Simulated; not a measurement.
# The first electron to leave Eu¹²⁺

Aim: remove one electron from each of the outer sub-shells of Eu¹²⁺ ([Kr] 4d10 4f3 5s2) in turn, let the ion relax, and find the cheapest removal. The parent's configuration is the lowest that an earlier search found at this level.

Method: scalar-relativistic Kohn-Sham, r2SCAN, spin-polarised, spherical densities, finite nucleus; open shells are filled with parallel spins first. Code: a radial shooting solver on a logarithmic mesh, Libxc functionals.

5 further runs of the same task are left out: 1 that didn't finish, 4 set aside as unsound or not needed.

## 1. What is computed

```
element            : europium (Z = 63)
charge             : +12
electrons          : 51
configuration      : [Kr] 4d10 4f3 5s2
nuclear rms radius : 5.1115 fm
```

Outer shells as boxes (Hund's rule):

Eu¹²⁺
```
[Kr] core
4d [↑↓][↑↓][↑↓][↑↓][↑↓]
4f [↑ ][↑ ][↑ ][  ][  ][  ][  ]
5s [↑↓]
```

In the logs a row gives level, spin channel, occupation and eigenvalue; Etot, Ekin, Encl (electron-nucleus), Eh (Hartree) and Exc are energies, all in hartree; err is the last residual, it the number of iterations.

## 2. The parent, Eu¹²⁺

From an earlier run at this level the parent has E = -10803.199382 hartree and these outer levels (eV):

```csv
level,occupation,energy (eV)
4p up,3,-488.35
4p down,3,-484.02
4d up,5,-359.58
4d down,5,-355.24
5s up,1,-229.79
5s down,1,-227.74
4f up,3,-217.40
4f down,0,-212.91
```

## 3. Remove 4f: [Kr] 4d10 4f2 5s2

Settings of this run:

```text
Z 63
configuration [Kr] 4d10 4f2 5s2
relativity scalar-relativistic
functional r2scan,r2scan
spin polarised
nucleus finite rms 5.1115 fm
c 137.035999084
```

Log:

```text
1s      1   1.0000       -1789.77922921
2s      1   1.0000        -302.86945651
2p      1   3.0000        -270.78155394
3s      1   1.0000         -74.67538532
3p      1   3.0000         -64.63621033
3d      1   5.0000         -51.21164080
4s      1   1.0000         -22.49861804
4p      1   3.0000         -19.10638999
4d      1   5.0000         -14.34735094
4f      1   2.0000          -9.08956279
5s      1   1.0000          -9.26607316
1s      2   1.0000       -1789.77955127
2s      2   1.0000        -302.86953651
2p      2   3.0000        -270.78159948
3s      2   1.0000         -74.62397081
3p      2   3.0000         -64.58478006
3d      2   5.0000         -51.17143805
4s      2   1.0000         -22.38610274
4p      2   3.0000         -18.99501389
4d      2   5.0000         -14.23563416
4f      2   0.0000          -8.97280569
5s      2   1.0000          -9.21689580
Etot -10794.663269844232
Ekin 11568.255707854802
Encl -25818.933476515987
Eh 3688.973057263901
Exc -232.95855844694802
err 2.616457281966906e-06
it 11
```

E − E(parent) = 232.28 eV.

## 4. Remove 5s: [Kr] 4d10 4f3 5s1

Input: that of step 3 with these lines changed.

```diff
@@ -1,3 +1,3 @@
 Z 63
-configuration [Kr] 4d10 4f2 5s2
+configuration [Kr] 4d10 4f3 5s1
 relativity scalar-relativistic
```

Log:

```text
1s      1   1.0000       -1789.47642722
2s      1   1.0000        -302.50437832
2p      1   3.0000        -270.42445562
3s      1   1.0000         -74.25780986
3p      1   3.0000         -64.22016809
3d      1   5.0000         -50.79671546
4s      1   1.0000         -22.18401835
4p      1   3.0000         -18.80755892
4d      1   5.0000         -14.06943395
4f      1   3.0000          -8.83141785
5s      1   1.0000          -9.18163272
1s      2   1.0000       -1789.47119504
2s      2   1.0000        -302.50188540
2p      2   3.0000        -270.42132452
3s      2   1.0000         -74.17974955
3p      2   3.0000         -64.14165730
3d      2   5.0000         -50.73428693
4s      2   1.0000         -22.00650141
4p      2   3.0000         -18.63047556
4d      2   5.0000         -13.88498383
4f      2   0.0000          -8.62617284
5s      2   0.0000          -8.91936723
Etot -10794.548665127531
Ekin 11567.470108454625
Encl -25835.44749731169
Eh 3707.180365013265
Exc -233.7516412837322
err 2.3649594387179932e-06
it 11
```

E − E(parent) = 235.40 eV.

## 5. Remove 4d: [Kr] 4d9 4f3 5s2

Input: that of step 4 with these lines changed.

```diff
@@ -1,3 +1,3 @@
 Z 63
-configuration [Kr] 4d10 4f3 5s1
+configuration [Kr] 4d9 4f3 5s2
 relativity scalar-relativistic
```

Log:

```text
1s      1   1.0000       -1790.01169317
2s      1   1.0000        -303.08101799
2p      1   3.0000        -271.00018126
3s      1   1.0000         -74.76132912
3p      1   3.0000         -64.72529775
3d      1   5.0000         -51.31740032
4s      1   1.0000         -22.59219718
4p      1   3.0000         -19.19850654
4d      1   5.0000         -14.43803406
4f      1   3.0000          -9.16689419
5s      1   1.0000          -9.30130674
1s      2   1.0000       -1790.01207596
2s      2   1.0000        -303.04836234
2p      2   3.0000        -270.97511971
3s      2   1.0000         -74.67809817
3p      2   3.0000         -64.63872539
3d      2   5.0000         -51.23469999
4s      2   1.0000         -22.34988222
4p      2   3.0000         -18.95909791
4d      2   4.0000         -14.20078257
4f      2   0.0000          -8.93563939
5s      2   1.0000          -9.20750621
Etot -10789.580594595858
Ekin 11563.072812844626
Encl -25804.579370738247
Eh 3684.694175342954
Exc -232.768212045192
err 2.8227558813160537e-06
it 11
```

E − E(parent) = 370.59 eV.

## 6. Remove 4p: [Ar] 3d10 4s2 4p5 4d10 4f3 5s2

Input: that of step 5 with these lines changed.

```diff
@@ -1,3 +1,3 @@
 Z 63
-configuration [Kr] 4d9 4f3 5s2
+configuration [Ar] 3d10 4s2 4p5 4d10 4f3 5s2
 relativity scalar-relativistic
```

Log:

```text
1s      1   1.0000       -1790.18815379
2s      1   1.0000        -303.12896148
2p      1   3.0000        -271.06275011
3s      1   1.0000         -74.81531639
3p      1   3.0000         -64.78056328
3d      1   5.0000         -51.36273907
4s      1   1.0000         -22.62739748
4p      1   3.0000         -19.23131504
4d      1   5.0000         -14.46579019
4f      1   3.0000          -9.19343808
5s      1   1.0000          -9.30709059
1s      2   1.0000       -1790.15769232
2s      2   1.0000        -303.12220809
2p      2   3.0000        -271.04181367
3s      2   1.0000         -74.72531027
3p      2   3.0000         -64.68513158
3d      2   5.0000         -51.28191333
4s      2   1.0000         -22.37161254
4p      2   2.0000         -18.98131556
4d      2   5.0000         -14.22528840
4f      2   0.0000          -8.96280888
5s      2   1.0000          -9.21847932
Etot -10784.828243650581
Ekin 11557.689314773572
Encl -25792.4157775656
Eh 3682.4086220560694
Exc -232.51040291462445
err 2.704832079279751e-06
it 11
```

E − E(parent) = 499.90 eV.

## 7. What came out

```csv
case,final configuration,Δ-SCF (eV),−ε of the level emptied (eV)
remove 4f,[Kr] 4d10 4f2 5s2,232.28,217.40
remove 5s,[Kr] 4d10 4f3 5s1,235.40,227.74
remove 4d,[Kr] 4d9 4f3 5s2,370.59,355.24
remove 4p,[Ar] 3d10 4s2 4p5 4d10 4f3 5s2,499.90,484.02
```

In words: The 4f electron leaves first, at 232.28 eV; the next cheapest, 5s, costs 235.40 eV. 4f is also the highest occupied level of the parent. NIST lists 243 eV (theoretical), between the same two configurations. Open shells are spherical and high-spin; term and fine-structure splittings are not resolved. Spin-orbit splitting is averaged out at the scalar-relativistic level.

Run times: 5 timed runs behind this took 0.21 to 0.23 s of wall time each (median 0.22 s), on one thread (processor not recorded).
